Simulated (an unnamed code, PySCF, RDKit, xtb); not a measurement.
# Solving CH6AlSSi+, step by step, part 3 of 3

Task: start from the formula CH6AlSSi+ (charge +1), draw up candidate structures, narrow them down in stages, and characterise the one that lies lowest at 298.15 K.

xtb, the unnamed code and PySCF; isolated molecules.

## Step 19: One electron fewer at the same geometry (PBE0/def2-TZVPD)

Input file input.yaml:

```yaml
crystal:
  periodic: [false, false, false]
  atoms:
    - {symbol: C, position_ang: [0.216395, 1.901674, 2.243929]}
    - {symbol: Al, position_ang: [1.618419, 2.090186, 0.950316]}
    - {symbol: S, position_ang: [3.540438, 2.046706, 0.009518]}
    - {symbol: Si, position_ang: [2.236729, 2.860585, -1.526118]}
    - {symbol: H, position_ang: [-0.563764, 1.226297, 1.856068]}
    - {symbol: H, position_ang: [0.620366, 1.485245, 3.180631]}
    - {symbol: H, position_ang: [-0.237945, 2.884165, 2.452063]}
    - {symbol: H, position_ang: [1.979148, 1.956259, -2.664300]}
    - {symbol: H, position_ang: [2.444736, 4.291975, -1.821926]}
    - {symbol: H, position_ang: [0.909541, 2.815012, -0.666201]}
basis:
  gaussian:
    orbitals: def2-TZVPD
hamiltonian:
  xc: pbe0
magnetization:
  spin_polarized: true
  initial_magnetization: 1
total_charge: 2
```

Started as:

```sh
$ dft run input.yaml --threads 2 --pin off --max-ram 4350MiB --events-out events.jsonl --progress --plain --runs-dir runs
```

Output, cut to the lines that bear on the results:

```text
Warning: RAYON_NUM_THREADS=2 ignored (pool sized by the plan → 2); use --threads N
Functional definition: PBE0
  name "PBE0"
[...]
1385 factors; their error is unknown
[...]
mean field -26414.10837913 eV, -970.7005788074 hartree, gradient 3.2e-5 eV, S^2 0.756834; 4 other end points of the search recorded, 0 dependent functions left out
reference -26414.10841463 eV, -970.7005801119 hartree; 27, 26 occupied and 196, 197 virtual orbitals, 1385 factors
Total energy: -26414.10841463 eV, -970.7005801119 hartree
```

Wall time 19 s (2 threads of Arm Neoverse V1, shared host); peak memory 0.79 GiB.

Difference from the parent: 14.93 eV.

## Step 20: One electron more at the same geometry (PBE0/def2-TZVPD)

Input file input.yaml:

```yaml
crystal:
  periodic: [false, false, false]
  atoms:
    - symbol: C
      position_ang: [0.216395, 1.901674, 2.243929]
    - symbol: Al
      position_ang: [1.618419, 2.090186, 0.950316]
    - symbol: S
      position_ang: [3.540438, 2.046706, 0.009518]
    - symbol: Si
      position_ang: [2.236729, 2.860585, -1.526118]
    - symbol: H
      position_ang: [-0.563764, 1.226297, 1.856068]
    - symbol: H
      position_ang: [0.620366, 1.485245, 3.180631]
    - symbol: H
      position_ang: [-0.237945, 2.884165, 2.452063]
    - symbol: H
      position_ang: [1.979148, 1.956259, -2.664300]
    - symbol: H
      position_ang: [2.444736, 4.291975, -1.821926]
    - symbol: H
      position_ang: [0.909541, 2.815012, -0.666201]
basis:
  gaussian: {orbitals: def2-TZVPD}
magnetization: {spin_polarized: true, initial_magnetization: 1}
scf: {lower_state_search: off}
hamiltonian: {xc: {name: PBE0}}
```

Started as:

```sh
$ dft run input.yaml --threads 2 --pin off --max-ram 4350MiB --events-out events.jsonl --progress --plain --runs-dir runs
```

Output, cut to the lines that bear on the results:

```text
Warning: RAYON_NUM_THREADS=2 ignored (pool sized by the plan → 2); use --threads N
Functional definition: PBE0
  name "PBE0"
[...]
1385 factors; their error is unknown
[...]
mean field -26433.88234115 eV, -971.4272585083 hartree, gradient 7.3e-6 eV, S^2 0.755708; 0 other end points of the search recorded, 0 dependent functions left out
reference -26433.88240566 eV, -971.4272608788 hartree; 28, 27 occupied and 195, 196 virtual orbitals, 1385 factors
Total energy: -26433.88240566 eV, -971.4272608788 hartree
Checks for a lower state left out: stability, starts, cluster_reference, orbital_swaps, neighbouring_geometries, increment
```

Wall time 11 s (2 threads of Arm Neoverse V1, shared host); peak memory 0.71 GiB.

Parent less the species with the added electron: 4.85 eV.

## Step 21: The triplet at the same geometry (PBE0/def2-TZVPD)

Input file input.yaml:

```yaml
crystal:
  periodic: [false, false, false]
  atoms:
    - {symbol: C, position_ang: [0.216395, 1.901674, 2.243929]}
    - {symbol: Al, position_ang: [1.618419, 2.090186, 0.950316]}
    - {symbol: S, position_ang: [3.540438, 2.046706, 0.009518]}
    - {symbol: Si, position_ang: [2.236729, 2.860585, -1.526118]}
    - {symbol: H, position_ang: [-0.563764, 1.226297, 1.856068]}
    - {symbol: H, position_ang: [0.620366, 1.485245, 3.180631]}
    - {symbol: H, position_ang: [-0.237945, 2.884165, 2.452063]}
    - {symbol: H, position_ang: [1.979148, 1.956259, -2.664300]}
    - {symbol: H, position_ang: [2.444736, 4.291975, -1.821926]}
    - {symbol: H, position_ang: [0.909541, 2.815012, -0.666201]}
basis:
  gaussian:
    orbitals: def2-TZVPD
total_charge: 1
magnetization:
  spin_polarized: true
  initial_magnetization: 2
hamiltonian:
  xc: {name: PBE0}
```

Started as:

```sh
$ dft run input.yaml --threads 2 --pin off --max-ram 4350MiB --events-out events.jsonl --progress --plain --runs-dir runs
```

Output, cut to the lines that bear on the results:

```text
Warning: RAYON_NUM_THREADS=2 ignored (pool sized by the plan → 2); use --threads N
Functional definition: PBE0
  name "PBE0"
[...]
1385 factors; their error is unknown
[...]
mean field -26424.35032898 eV, -971.0769635219 hartree, gradient 2.2e-5 eV, S^2 2.014660; 7 other end points of the search recorded, 0 dependent functions left out
reference -26424.35037182 eV, -971.0769650964 hartree; 28, 26 occupied and 195, 197 virtual orbitals, 1385 factors
Total energy: -26424.35037182 eV, -971.0769650964 hartree
```

Run time: 37 s. Hardware: 2 threads of Arm Neoverse V1, shared host; peak memory 0.84 GiB.

It lies 4.68 eV above the singlet.

## Step 22: What came out

What follows sums up all 3 parts.

| quantity | value |
| --- | --- |
| lowest structure found | [CH3][Al]1[H][SiH2][S]1 ‡, singlet, Cs |
| next finalist | [CH3][SiH]1[H][AlH][S]1 ‡, singlet, 1.1 kcal/mol higher in G |
| share at equilibrium, among the finalists | 87.4 % |
| funnel | 112 starts, 89 minima at GFN2-xTB, 20 screening runs, 4 rescued, 6 relaxed, 3 ranked |
| harmonic wavenumbers, lowest and highest (B3LYP-D3(BJ)/def2-SVP) | 64 and 3142 cm⁻¹ |
| rotational constants, same geometry | 0.2069, 0.06605, 0.05155 cm⁻¹ |
| HOMO energy (PBE0/def2-TZVPD) | -12.90 eV |
| LUMO energy (PBE0/def2-TZVPD) | -6.44 eV |
| HOMO–LUMO gap (PBE0/def2-TZVPD) | 6.45 eV |
| lowest excitation (TD-CAM-B3LYP/def2-SVPD) | 5.35 eV (f = 0.013) |
| strongest of the states computed, same level | 7.22 eV (f = 0.210) |
| lowest triplet excitation, same level, Tamm-Dancoff | 4.87 eV |
| vertical ionisation energy | 14.93 eV |
| vertical recombination energy (electron added) | 4.85 eV |
| vertical triplet less singlet | +4.68 eV |

What this shows: `[CH3][Al]1[H][SiH2][S]1` ‡ comes out lowest. Its margin of 1.1 kcal/mol is inside the likely error of CCSD(T)/def2-SVP + MP2/def2-TZVPP - MP2/def2-SVP with harmonic terms (about 1.5 kcal/mol), so the order of the first two is not settled. B3LYP-D3(BJ)/def2-SVP, HF/def2-SVP and MP2/def2-SVP already put its bonding pattern lowest among the structures in one piece. 22 minima inside the window were never screened. The search is not exhaustive (a finite list of starts, one conformer a finalist), so a lower isomer can't be ruled out. Patterns outside the rules of the enumeration were met only by chance.

‡ marks the bonded skeleton alone, with all bonds drawn single: no Lewis structure was assigned that passes a check against the bond lengths.
